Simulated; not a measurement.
# TaTe3: a trial structure relaxed, part 3 of 3

Where does TaTe3 go from the start given, Ni3Sn (D0_19) type (P6_3/mmc, No. 194)?

DFT PBE, scalar-relativistic, plane waves, PAW.

## Step 5: The relaxation (candidate A)

The input, input.yaml:

```yaml
crystal:
  lattice:
    - [9.8617271364, 0.0, 0.0]
    - [-4.9308635682, 8.5405062253, 0.0]
    - [0.0, 0.0, 3.4573635187]
  atoms:
    - { symbol: Ta, position: [0.3333333333, 0.6666666667, 0.25] }
    - { symbol: Ta, position: [0.6666666667, 0.3333333333, 0.75] }
    - { symbol: Te, position: [0.7934392295, 0.586878459, 0.25] }
    - { symbol: Te, position: [0.2065607705, 0.7934392295, 0.75] }
    - { symbol: Te, position: [0.413121541, 0.2065607705, 0.25] }
    - { symbol: Te, position: [0.2065607705, 0.413121541, 0.75] }
    - { symbol: Te, position: [0.7934392295, 0.2065607705, 0.25] }
    - { symbol: Te, position: [0.586878459, 0.7934392295, 0.75] }
basis:
  ecutwfc: 420
kpoints:
  mp_grid: { grid: [6, 6, 12] }
hamiltonian:
  xc: pbe
scf:
  occupations: { method: gaussian, width: 0.1 }
output:
  forces: true
  stress: true
  eigenvalues: true
relax:
  adjacent_minimum: "off"
  f_tol: 0.01
  max_steps: 80
  cell: { stress_tol: 0.05 }
```

Command:

```console
$ dft run input.yaml --threads 1 --pin off --max-ram 2560MiB --backend cpu --events-out ev --progress --plain --runs-dir out
```

The log of the run:

```text
Warning: RAYON_NUM_THREADS=1 ignored (pool sized by the plan → 1); use --threads N
[... 9 set-up lines as earlier in the session ...]
Crystal: 8 atoms, lattice volume = 291.193 Å³
Basis set: ecut = 420 eV, 5711 PW (Γ), exchange–correlation on 144×144×48 points (8 copies of the dense FFT grid, shifted against one another)
Bands: 74, of which v1, the nominal top of the filled ones, is band 61 counted from 1 (60 counted from 0)
[... 2 set-up lines as earlier in the session ...]
k-points: 49 of 432
[... 8 set-up lines as earlier in the session ...]
SCF iter   1: F=—  HF=-61745.330498 eV  |F-HF|=—  |Δ(HF+E_count)|=         —  Δρ=3.06e-3  dr2=2.98e-2  ethr=1.77e-3  ⟨swp⟩=6.6  Hψ=15002  notcnv=0  defer=25
preconditioner: auto → LDOS  [metal: Δε(μ)=0.024 eV  Ē_g=7.244 eV  σ=0.100 eV  W_gap=0.13  n_scr=74 (ndim 8)  ℏωp=14.8 eV  f_vac=0.150  D(μ)=4.16/eV (n_scr^D=18)  β→1.0]
SCF iter   2: F=—  HF=-61745.344115 eV  |F-HF|=—  |Δ(HF+E_count)|=   1.36e-2  Δρ=1.80e-3  dr2=2.10e-2  ethr=2.44e-5  ⟨swp⟩=2.3  Hψ=7394  notcnv=0  defer=183
SCF iter   3: F=—  HF=-61745.339085 eV  |F-HF|=—  |Δ(HF+E_count)|=   5.03e-3  Δρ=6.00e-4  dr2=3.09e-3  ethr=1.72e-5  ⟨swp⟩=2.0  Hψ=6206  notcnv=0  defer=183
SCF iter   4: F=—  HF=-61745.338914 eV  |F-HF|=—  |Δ(HF+E_count)|=   1.71e-4  Δρ=2.42e-4  dr2=3.62e-4  ethr=2.54e-6  ⟨swp⟩=2.0  Hψ=4143  notcnv=0  defer=183
SCF iter   5: F=—  HF=-61745.338905 eV  |F-HF|=—  |Δ(HF+E_count)|=   8.53e-6  Δρ=5.06e-5  dr2=7.20e-6  ethr=2.97e-7  ⟨swp⟩=2.0  Hψ=4080  notcnv=0  defer=183
SCF iter   6: F=—  HF=-61745.338842 eV  |F-HF|=—  |Δ(HF+E_count)|=   6.27e-5  Δρ=1.81e-5  dr2=1.43e-6  ethr=5.90e-9  ⟨swp⟩=2.0  Hψ=5537  notcnv=0  defer=183
SCF iter   7: F=-61745.338843 eV  HF=-61745.338843 eV  |F-HF|=3.61e-8  |Δ(HF+E_count)|=   1.11e-6  Δρ=4.38e-6  dr2=6.57e-8  ethr=8.20e-11  ⟨swp⟩=9.9  Hψ=17314  notcnv=0
SCF 1 converged in 7 iterations: F = -61745.338843 eV  dr2 = 6.57e-8
relax step   1: F+E_penalty+E_count = -61745.33884345 eV  Δ(F+E_penalty+E_count) = +0.000e0 eV  max|allowed force component| = 6.905e-3 eV/Å  Δτ_max = 0.0000 Å  P = +0.241 GPa  Ω = 291.193 Å³  (7 SCF iters, dr2 threshold 1.00e-7 eV, accepted)
Crystal: 8 atoms, lattice volume = 297.135 Å³
Basis set: ecut = 420 eV, 5819 PW (Γ), exchange–correlation on 144×144×48 points (8 copies of the dense FFT grid, shifted against one another)
[... 2 set-up lines as earlier in the session ...]
iter 1 solved again at ethr=4.71e-5 eV; its pass at ethr=3.10e-3 eV (dr2=5.75e-2 eV) is discarded
SCF iter   1: F=—  HF=-61745.346931 eV  |F-HF|=—  |Δ(HF+E_count)|=         —  Δρ=2.02e-3  dr2=5.75e-2  ethr=4.71e-5  ⟨swp⟩=1.6  Hψ=18233  notcnv=0
preconditioner: auto → LDOS  [metal: Δε(μ)=0.009 eV  Ē_g=7.233 eV  σ=0.100 eV  W_gap=0.05  n_scr=74 (ndim 8)  ℏωp=14.6 eV  f_vac=0.152  D(μ)=4.33/eV (n_scr^D=18)  β→1.0]
SCF iter   2: F=—  HF=-61745.359392 eV  |F-HF|=—  |Δ(HF+E_count)|=   1.25e-2  Δρ=3.31e-3  dr2=1.59e-1  ethr=4.71e-5  ⟨swp⟩=2.5  Hψ=6603  notcnv=0  recentre
SCF iter   3: F=—  HF=-61745.340001 eV  |F-HF|=—  |Δ(HF+E_count)|=   1.94e-2  Δρ=4.54e-4  dr2=2.13e-3  ethr=4.71e-5  ⟨swp⟩=2.6  Hψ=6111  notcnv=0
SCF iter   4: F=—  HF=-61745.339784 eV  |F-HF|=—  |Δ(HF+E_count)|=   2.17e-4  Δρ=7.32e-5  dr2=1.85e-5  ethr=1.75e-6  ⟨swp⟩=2.0  Hψ=4167  notcnv=0
SCF iter   5: F=—  HF=-61745.339698 eV  |F-HF|=—  |Δ(HF+E_count)|=   8.57e-5  Δρ=1.88e-5  dr2=6.64e-7  ethr=1.51e-8  ⟨swp⟩=2.3  Hψ=6170  notcnv=0
SCF iter   6: F=-61745.339699 eV  HF=-61745.339699 eV  |F-HF|=3.76e-8  |Δ(HF+E_count)|=   7.94e-7  Δρ=4.57e-6  dr2=5.80e-8  ethr=2.03e-10  ⟨swp⟩=8.1  Hψ=15457  notcnv=0
SCF 2 converged in 6 iterations: F = -61745.339699 eV  dr2 = 5.80e-8
relax step   2: F+E_penalty+E_count = -61745.33969908 eV  Δ(F+E_penalty+E_count) = -8.556e-4 eV  max|allowed force component| = 2.369e-2 eV/Å  Δτ_max = 0.0204 Å  P = -0.053 GPa  Ω = 297.135 Å³  energy of the carried Pulay correction = -8.835e-4 eV  (6 SCF iters, dr2 threshold 2.48e-7 eV, accepted)
Crystal: 8 atoms, lattice volume = 297.076 Å³
Basis set: ecut = 420 eV, 5843 PW (Γ), exchange–correlation on 144×144×48 points (8 copies of the dense FFT grid, shifted against one another)
iter 1 solved again at ethr=4.04e-7 eV; its pass at ethr=3.10e-3 eV (dr2=4.92e-4 eV) is discarded
SCF iter   1: F=—  HF=-61745.341531 eV  |F-HF|=—  |Δ(HF+E_count)|=         —  Δρ=3.65e-4  dr2=6.05e-4  ethr=4.04e-7  ⟨swp⟩=3.0  Hψ=17564  notcnv=0
preconditioner: auto → LDOS  [metal: Δε(μ)=0.006 eV  Ē_g=7.220 eV  σ=0.100 eV  W_gap=0.04  n_scr=74 (ndim 8)  ℏωp=14.6 eV  f_vac=0.151  D(μ)=4.40/eV (n_scr^D=18)  β→1.0]
SCF iter   2: F=—  HF=-61745.341530 eV  |F-HF|=—  |Δ(HF+E_count)|=   1.07e-6  Δρ=2.57e-4  dr2=8.48e-4  ethr=4.04e-7  ⟨swp⟩=2.3  Hψ=6628  notcnv=0
SCF iter   3: F=—  HF=-61745.341405 eV  |F-HF|=—  |Δ(HF+E_count)|=   1.25e-4  Δρ=7.71e-5  dr2=7.39e-5  ethr=4.04e-7  ⟨swp⟩=2.0  Hψ=5934  notcnv=0
SCF iter   4: F=—  HF=-61745.341323 eV  |F-HF|=—  |Δ(HF+E_count)|=   8.26e-5  Δρ=1.94e-5  dr2=1.39e-6  ethr=6.06e-8  ⟨swp⟩=2.0  Hψ=3822  notcnv=0
SCF iter   5: F=-61745.341322 eV  HF=-61745.341323 eV  |F-HF|=5.02e-8  |Δ(HF+E_count)|=   1.83e-7  Δρ=5.70e-6  dr2=1.16e-7  ethr=2.79e-10  ⟨swp⟩=7.8  Hψ=15046  notcnv=0
SCF 3 converged in 5 iterations: F = -61745.341322 eV  dr2 = 1.16e-7
relax step   3: F+E_penalty+E_count = -61745.34132247 eV  Δ(F+E_penalty+E_count) = -1.623e-3 eV  max|allowed force component| = 3.857e-2 eV/Å  Δτ_max = 0.0043 Å  P = -0.130 GPa  Ω = 297.076 Å³  energy of the carried Pulay correction = -8.726e-4 eV  (5 SCF iters, dr2 threshold 3.40e-7 eV, accepted)
Crystal: 8 atoms, lattice volume = 297.328 Å³
iter 1 solved again at ethr=2.26e-7 eV; its pass at ethr=3.10e-3 eV (dr2=2.76e-4 eV) is discarded
SCF iter   1: F=—  HF=-61745.341905 eV  |F-HF|=—  |Δ(HF+E_count)|=         —  Δρ=2.28e-4  dr2=2.61e-4  ethr=2.26e-7  ⟨swp⟩=2.7  Hψ=15395  notcnv=0
preconditioner: auto → LDOS  [metal: Δε(μ)=0.011 eV  Ē_g=7.226 eV  σ=0.100 eV  W_gap=0.06  n_scr=74 (ndim 8)  ℏωp=14.6 eV  f_vac=0.152  D(μ)=4.42/eV (n_scr^D=18)  β→1.0]
SCF iter   2: F=—  HF=-61745.341917 eV  |F-HF|=—  |Δ(HF+E_count)|=   1.27e-5  Δρ=2.18e-4  dr2=3.16e-4  ethr=2.14e-7  ⟨swp⟩=2.0  Hψ=6522  notcnv=0
SCF iter   3: F=—  HF=-61745.341862 eV  |F-HF|=—  |Δ(HF+E_count)|=   5.58e-5  Δρ=3.87e-5  dr2=1.57e-5  ethr=2.14e-7  ⟨swp⟩=2.6  Hψ=5612  notcnv=0
SCF iter   4: F=—  HF=-61745.341777 eV  |F-HF|=—  |Δ(HF+E_count)|=   8.48e-5  Δρ=1.25e-5  dr2=7.74e-7  ethr=1.29e-8  ⟨swp⟩=2.0  Hψ=4189  notcnv=0
SCF iter   5: F=-61745.341777 eV  HF=-61745.341777 eV  |F-HF|=1.05e-8  |Δ(HF+E_count)|=   1.64e-7  Δρ=2.84e-6  dr2=1.86e-8  ethr=7.62e-11  ⟨swp⟩=4.2  Hψ=15977  notcnv=0
SCF 4 converged in 5 iterations: F = -61745.341777 eV  dr2 = 1.86e-8
relax step   4: F+E_penalty+E_count = -61745.34177665 eV  Δ(F+E_penalty+E_count) = -4.542e-4 eV  max|allowed force component| = 9.663e-3 eV/Å  Δτ_max = 0.0034 Å  P = -0.025 GPa  Ω = 297.328 Å³  energy of the carried Pulay correction = -9.091e-4 eV  (5 SCF iters, dr2 threshold 9.30e-8 eV, accepted)
[... 1 set-up line as earlier in the session ...]
iter 1 solved again at ethr=4.67e-7 eV; its pass at ethr=3.10e-3 eV (dr2=5.70e-4 eV) is discarded
SCF iter   1: F=—  HF=-61745.337490 eV  |F-HF|=—  |Δ(HF+E_count)|=         —  Δρ=2.23e-4  dr2=7.56e-6  ethr=4.67e-7  ⟨swp⟩=3.5  Hψ=23157  notcnv=0
preconditioner: auto → LDOS  [metal: Δε(μ)=0.012 eV  Ē_g=7.224 eV  σ=0.100 eV  W_gap=0.07  n_scr=74 (ndim 8)  ℏωp=14.6 eV  f_vac=0.152  D(μ)=4.42/eV (n_scr^D=18)  β→1.0]
SCF iter   2: F=—  HF=-61745.342711 eV  |F-HF|=—  |Δ(HF+E_count)|=   5.22e-3  Δρ=1.68e-5  dr2=9.06e-6  ethr=6.20e-9  ⟨swp⟩=5.3  Hψ=8889  notcnv=0
SCF iter   3: F=—  HF=-61745.342707 eV  |F-HF|=—  |Δ(HF+E_count)|=   3.62e-6  Δρ=1.26e-5  dr2=1.92e-6  ethr=6.20e-9  ⟨swp⟩=2.0  Hψ=4423  notcnv=0
SCF iter   4: F=—  HF=-61745.342706 eV  |F-HF|=—  |Δ(HF+E_count)|=   1.53e-6  Δρ=8.32e-6  dr2=9.93e-7  ethr=1.58e-9  ⟨swp⟩=2.0  Hψ=4414  notcnv=0
SCF iter   5: F=—  HF=-61745.342707 eV  |F-HF|=—  |Δ(HF+E_count)|=   9.01e-7  Δρ=2.72e-6  dr2=8.63e-8  ethr=8.14e-10  ⟨swp⟩=2.0  Hψ=4155  notcnv=0
SCF iter   6: F=—  HF=-61745.342707 eV  |F-HF|=—  |Δ(HF+E_count)|=   3.09e-8  Δρ=6.75e-7  dr2=3.38e-9  ethr=7.07e-11  ⟨swp⟩=3.0  Hψ=7146  notcnv=0
SCF iter   7: F=—  HF=-61745.342707 eV  |F-HF|=—  |Δ(HF+E_count)|=   1.15e-9  Δρ=1.57e-7  dr2=2.56e-10  ethr=2.77e-12  ⟨swp⟩=3.0  Hψ=6979  notcnv=0
SCF iter   8: F=-61745.342707 eV  HF=-61745.342707 eV  |F-HF|=2.91e-11  |Δ(HF+E_count)|=  1.89e-10  Δρ=3.87e-8  dr2=4.97e-12  ethr=1.00e-12  ⟨swp⟩=6.8  Hψ=13630  notcnv=0
SCF 5 converged in 8 iterations: F = -61745.342707 eV  dr2 = 4.97e-12
relax step   5: F+E_penalty+E_count = -61745.34270677 eV  Δ(F+E_penalty+E_count) = -9.301e-4 eV  max|allowed force component| = 9.680e-3 eV/Å  Δτ_max = 0.0000 Å  P = -0.024 GPa  Ω = 297.328 Å³  stress off target by 4.88e-2 GPa  SCF on the basis re-selected at this cell (its energy is not comparable with the rows above)  (8 SCF iters)
basis re-selected at this cell: Δ(F+E_penalty+E_count) = -9.301e-4 eV, ΔP = +0.001 GPa vs the last step (what re-selecting the basis moved, of the pressure what is left beyond the Pulay correction that the steps carried, after the strain that the cell walked since its last selection, with what the two solves' SCF thresholds leave and, on support functions, any second-order correction that the steps lacked; it is no measure of the basis error at this ecutwfc). This SCF's stress stands 4.88e-2 GPa from its target on what of the cell is left free (relax.cell.stress_tol is 5.00e-2 GPa) and its largest allowed force component is 9.68e-3 eV/Å (relax.f_tol is 1.00e-2 eV/Å): within both
SCF converged after 8 iterations
Free energy (F): -61745.342707 eV
Harris-Foulkes:  -61745.342707 eV  (|F-HF|=2.91e-11)
Internal energy: -61745.320591 eV  (E = F + TS)
E sigma→0 (E₀):  -61745.331649 eV
Entropy (-TS):   -0.022116 eV (-2.765 meV/atom)
Fermi energy:    6.890413 eV
--- Per-component energies (eV) ---
  E_band       = -2223.335718
  E_kinetic    = 1810.394888
  E_local      = -13419.543033  (includes V_loc(G=0)·N_el)
  E_nonlocal   = -1831.903005
  E_hartree    = 7376.054196
  E_xc         = -1178.878634
  E_vxc        = -1027.638556  (∫ρ·V_xc dr)
  E_paw        = -44767.773534  (= ΣΔE_a)
  E_vpaw       = -2506.753628  (= ΣTr[D̂ρ^β])
  E_aug_tail   = -0.000760  (compensation charges beyond the density's cutoff)
  E_ewald      = -9733.670709
  E_smearing   = -0.022116  (= −TS)
  E_closure    = 0.000000  (closes the sum)
  Σ components = -61745.342707   (vs F -61745.342707, Δ=0.00e0)
--- Forces (eV/Å), atoms counted from 1 ---
  atom   1  Ta    -0.00000000    -0.00000000    -0.00000000
  atom   2  Ta     0.00000000     0.00000000     0.00000000
  atom   3  Te    -0.00000000    -0.00968018     0.00000000
  atom   4  Te     0.00838328    -0.00484009     0.00000000
  atom   5  Te     0.00838328     0.00484009     0.00000000
  atom   6  Te    -0.00000000     0.00968018     0.00000000
  atom   7  Te    -0.00838328     0.00484009    -0.00000000
  atom   8  Te    -0.00838328    -0.00484009    -0.00000000
  max |Σ_I F_I| component: 5.20e-18 eV/Å
--- Stress (GPa, compression-positive) ---
       -0.011617      -0.000000      -0.000000
        0.000000      -0.011617      -0.000000
       -0.000000       0.000000      -0.048785
  P = ⅓ Tr σ = -0.0240 GPa (-0.240 kbar)
--- Band table (eV; the first three rows and the last of 49) ---
  k-point 0: bands = ["-61.0939", "-61.0939", "-29.4501", "-29.4501", "-29.4499", "-29.4499", "-29.4452", "-29.4447", "-29.4306", "-29.4306", "-29.4306", "-29.4295", "-29.4295", "-29.4284", "-29.4016", "-29.4007", "-29.3781", "-29.3781", "-29.3777", "-29.3777", "-29.3749", "-29.3749", "-29.3734", "-29.3734", "-29.3692", "-29.3662", "-29.3575", "-29.3564", "-29.3543", "-29.3543", "-29.3537", "-29.3537", "-27.6398", "-27.6398", "-27.6397", "-27.6397", "-27.4432", "-27.4432", "-5.0963", "-4.5910", "-4.0217", "-4.0217", "-3.7368", "-3.7368", "1.8603", "2.8773", "3.5349", "3.5349", "4.3216", "4.3216", "4.7053", "5.4839", "5.4839", "5.7102", "5.7102", "6.2908", "6.2908", "6.3348", "6.3348", "6.4212", "6.9306", "7.7537", "7.8947", "8.4485", "8.9363", "8.9363", "9.7890", "9.7890", "10.9186", "10.9790", "10.9790", "11.3245", "11.3600", "11.3600"]
  k-point 1: bands = ["-61.0937", "-61.0937", "-29.4487", "-29.4487", "-29.4485", "-29.4485", "-29.4441", "-29.4436", "-29.4310", "-29.4310", "-29.4310", "-29.4300", "-29.4300", "-29.4288", "-29.4010", "-29.4002", "-29.3805", "-29.3805", "-29.3798", "-29.3798", "-29.3743", "-29.3743", "-29.3730", "-29.3730", "-29.3691", "-29.3662", "-29.3574", "-29.3564", "-29.3536", "-29.3536", "-29.3531", "-29.3531", "-27.6374", "-27.6374", "-27.6373", "-27.6373", "-27.4529", "-27.4529", "-5.0155", "-4.5126", "-3.9710", "-3.9710", "-3.6924", "-3.6924", "1.9746", "2.9861", "3.6075", "3.6075", "4.2294", "4.2294", "4.7799", "5.4950", "5.4950", "5.5295", "5.5295", "6.2160", "6.2160", "6.2870", "6.2870", "6.2928", "6.3823", "7.7771", "8.0663", "8.0979", "9.0003", "9.0003", "9.7553", "9.7553", "10.7094", "10.7094", "10.8313", "10.8313", "11.1588", "11.4072"]
  k-point 2: bands = ["-61.0930", "-61.0930", "-29.4450", "-29.4450", "-29.4445", "-29.4445", "-29.4413", "-29.4409", "-29.4321", "-29.4321", "-29.4320", "-29.4313", "-29.4313", "-29.4301", "-29.3990", "-29.3984", "-29.3859", "-29.3859", "-29.3852", "-29.3852", "-29.3736", "-29.3736", "-29.3726", "-29.3726", "-29.3689", "-29.3663", "-29.3574", "-29.3567", "-29.3517", "-29.3517", "-29.3513", "-29.3513", "-27.6309", "-27.6309", "-27.6308", "-27.6308", "-27.4794", "-27.4794", "-4.7804", "-4.2877", "-3.8249", "-3.8249", "-3.5661", "-3.5661", "2.3075", "3.2908", "3.8139", "3.8139", "3.9807", "3.9807", "5.0004", "5.0371", "5.0371", "5.2667", "5.5909", "5.5909", "5.6170", "5.8599", "5.8599", "6.1819", "6.1819", "7.8271", "7.8784", "8.3934", "9.1722", "9.1722", "9.5656", "9.5656", "10.1342", "10.1342", "10.3819", "10.3819", "11.5439", "11.6728"]
  k-point 48: bands = ["-61.0901", "-61.0901", "-29.4377", "-29.4377", "-29.4375", "-29.4375", "-29.4357", "-29.4357", "-29.4319", "-29.4319", "-29.4272", "-29.4272", "-29.4271", "-29.4271", "-29.4072", "-29.4072", "-29.4072", "-29.4072", "-29.3847", "-29.3847", "-29.3720", "-29.3720", "-29.3720", "-29.3720", "-29.3672", "-29.3672", "-29.3614", "-29.3614", "-29.3440", "-29.3440", "-29.3439", "-29.3439", "-27.6043", "-27.6043", "-27.6043", "-27.6043", "-27.5866", "-27.5866", "-3.2478", "-3.2478", "-3.0067", "-3.0067", "-3.0010", "-3.0010", "1.9876", "1.9876", "3.0559", "3.0559", "3.0646", "3.0646", "4.2268", "4.2268", "4.2979", "4.2979", "4.6563", "4.6563", "6.2369", "6.2369", "6.4965", "6.4965", "7.1114", "7.1114", "7.9404", "7.9404", "8.1922", "8.1922", "9.8653", "9.8653", "10.6098", "10.6098", "10.9244", "10.9244", "11.4648", "11.4648"]
--- Relaxed structure (4 steps of the walk, 4 accepted, 1 SCFs on fresh bases) ---
  F+E_penalty+E_count = -61745.34270677 eV   max|allowed force component| = 9.680e-3 eV/Å   (the final SCF, on the basis selected at the relaxed cell)
  cell:  # Å, volume = 297.3278 Å³
    - [9.956515869740493, -1.5282637618888554e-33, -2.0672737028328057e-18]
    - [-4.978257934870246, 8.622595676378179, 1.033636851416402e-18]
    - [-7.247530361052415e-19, -2.8882148696529103e-34, 3.4633000776365024]
  atoms:
    - { symbol: Ta, position: [0.33333333333333337, 0.6666666666666669, 0.25] }
    - { symbol: Ta, position: [0.6666666666666667, 0.33333333333333337, 0.7500000000000001] }
    - { symbol: Te, position: [0.792296454892877, 0.5845929097857541, 0.25] }
    - { symbol: Te, position: [0.20770354510712297, 0.7922964548928769, 0.7500000000000001] }
    - { symbol: Te, position: [0.415407090214246, 0.207703545107123, 0.25] }
    - { symbol: Te, position: [0.207703545107123, 0.415407090214246, 0.7500000000000001] }
    - { symbol: Te, position: [0.792296454892877, 0.207703545107123, 0.25] }
    - { symbol: Te, position: [0.584592909785754, 0.7922964548928769, 0.7500000000000001] }
```

Wall time 4.8 min (1 thread of Arm Neoverse V2, shared host); peak memory 1 GiB.

Relaxation path:

| step | E - E(step 1) (eV/cell) | largest force component (eV/Å) | pressure (GPa) | volume (Å³) |
| --- | --- | --- | --- | --- |
| 1 | 0.0000 | 0.0069 | 0.24 | 291.19 |
| 2 | -0.0009 | 0.0237 | -0.05 | 297.13 |
| 3 | -0.0025 | 0.0386 | -0.13 | 297.08 |
| 4 | -0.0029 | 0.0097 | -0.02 | 297.33 |
| 5 | -0.0039 | 0.0097 | -0.02 | 297.33 |

Step 1 is the start. Step 5 repeats the geometry before it on a plane-wave basis chosen anew for that cell, so its energy need not be comparable with the rows above.

|  | before | after | change |
| --- | --- | --- | --- |
| a (Å) | 9.862 | 9.957 | +1.0 % |
| b (Å) | 9.862 | 9.957 | +1.0 % |
| c (Å) | 3.457 | 3.463 | +0.2 % |
| volume (Å³/atom) | 36.40 | 37.17 | +2.1 % |
| shortest distance (Å) | 2.771 | 2.774 | +0.1 % |
| space group (0.01 Å) | P6_3/mmc | P6_3/mmc | same |

Forces and stress were held to the start's 24 operations: a distortion of lower symmetry was not tested.

## Step 6: Variant: n_extra_bands 8

The input, input.yaml:

```yaml
crystal:
  lattice:
    - [9.9565158697, 0.0, 0.0]
    - [-4.9782579349, 8.6225956764, 0.0]
    - [0.0, 0.0, 3.4633000776]
  atoms:
    - { symbol: Ta, position: [0.3333333333, 0.6666666667, 0.25] }
    - { symbol: Ta, position: [0.6666666667, 0.3333333333, 0.75] }
    - { symbol: Te, position: [0.7922964549, 0.5845929098, 0.25] }
    - { symbol: Te, position: [0.2077035451, 0.7922964549, 0.75] }
    - { symbol: Te, position: [0.4154070902, 0.2077035451, 0.25] }
    - { symbol: Te, position: [0.2077035451, 0.4154070902, 0.75] }
    - { symbol: Te, position: [0.7922964549, 0.2077035451, 0.25] }
    - { symbol: Te, position: [0.5845929098, 0.7922964549, 0.75] }
basis:
  ecutwfc: 420
kpoints:
  mp_grid: { grid: [6, 6, 12] }
hamiltonian:
  xc: pbe
scf:
  occupations: { method: gaussian, width: 0.1 }
  n_extra_bands: 8
output:
  forces: true
  eigenvalues: true
  stress: true
```

Command:

```console
$ dft run input.yaml --threads 1 --pin off --max-ram 2560MiB --backend cpu --events-out ev --progress --plain --runs-dir out
```

The log of the run, cut to the lines that bear on the results:

```text
Warning: RAYON_NUM_THREADS=1 ignored (pool sized by the plan → 1); use --threads N
scf.n_extra_bands = 8 over 61 filled bands (N_el = 122.0): the run solves 69 bands
[...]
[... 4 set-up lines as earlier in the session ...]
[...]
Crystal: 8 atoms, lattice volume = 297.328 Å³
[...]
  atom   5  Te     0.00836586     0.00483003     0.00000000
  atom   6  Te    -0.00000000     0.00966007     0.00000000
  atom   7  Te    -0.00836586     0.00483003     0.00000000
  atom   8  Te    -0.00836586    -0.00483003     0.00000000
[...]
--- Stress (GPa, compression-positive) ---
       -0.011537      -0.000000       0.000000
       -0.000000      -0.011537       0.000000
        0.000000       0.000000      -0.048621
  P = ⅓ Tr σ = -0.0239 GPa (-0.239 kbar)
--- Band table (eV; the first three rows and the last of 49) ---
[...]
```

Run time: 46 s. Hardware: 1 thread of Arm Neoverse V2, shared host; peak memory 0.94 GiB.

```csv
run,ending,energy change,pressure (GPa),gap (eV),force (eV/Å),cycles,time
step 5,converged,0,0.0,0.00,0.01,-,4.8 min
variant,converged,0.0 meV/atom,0.0,0.00,0.01,8,46 s
```

With the changed band count the energy agrees within 0.5 meV/atom.

## Step 7: Ranking

What follows sums up all 3 parts.

Formation energies count from the elements, computed with the same settings in runs not shown here.

Rows marked E are candidates relaxed earlier by the same steps.

| candidate | start | space group at the end | atoms | volume (Å³/atom) | energy above the lowest (meV/atom) | gap on the mesh (eV) | formation energy (eV/atom) |
| --- | --- | --- | --- | --- | --- | --- | --- |
| A | Ni3Sn (D0_19) type (P6_3/mmc, No. 194) | P6_3/mmc | 8 | 37.17 | 0.0 | 0.00 | -0.135 |
| E1 | A15 type (Pm-3n, No. 223) | Pm-3n | 8 | 24.57 | 615.9 | 0.00 | +0.481 |

The lowest is A, in P6_3/mmc; E1 follows 616 meV/atom higher. Other structures, not tried here, may lie lower. With -0.14 eV/atom the lowest lies under the elements, which doesn't yet make it stable against other compounds of them. The runs treat Ta, Te without spin-orbit coupling.
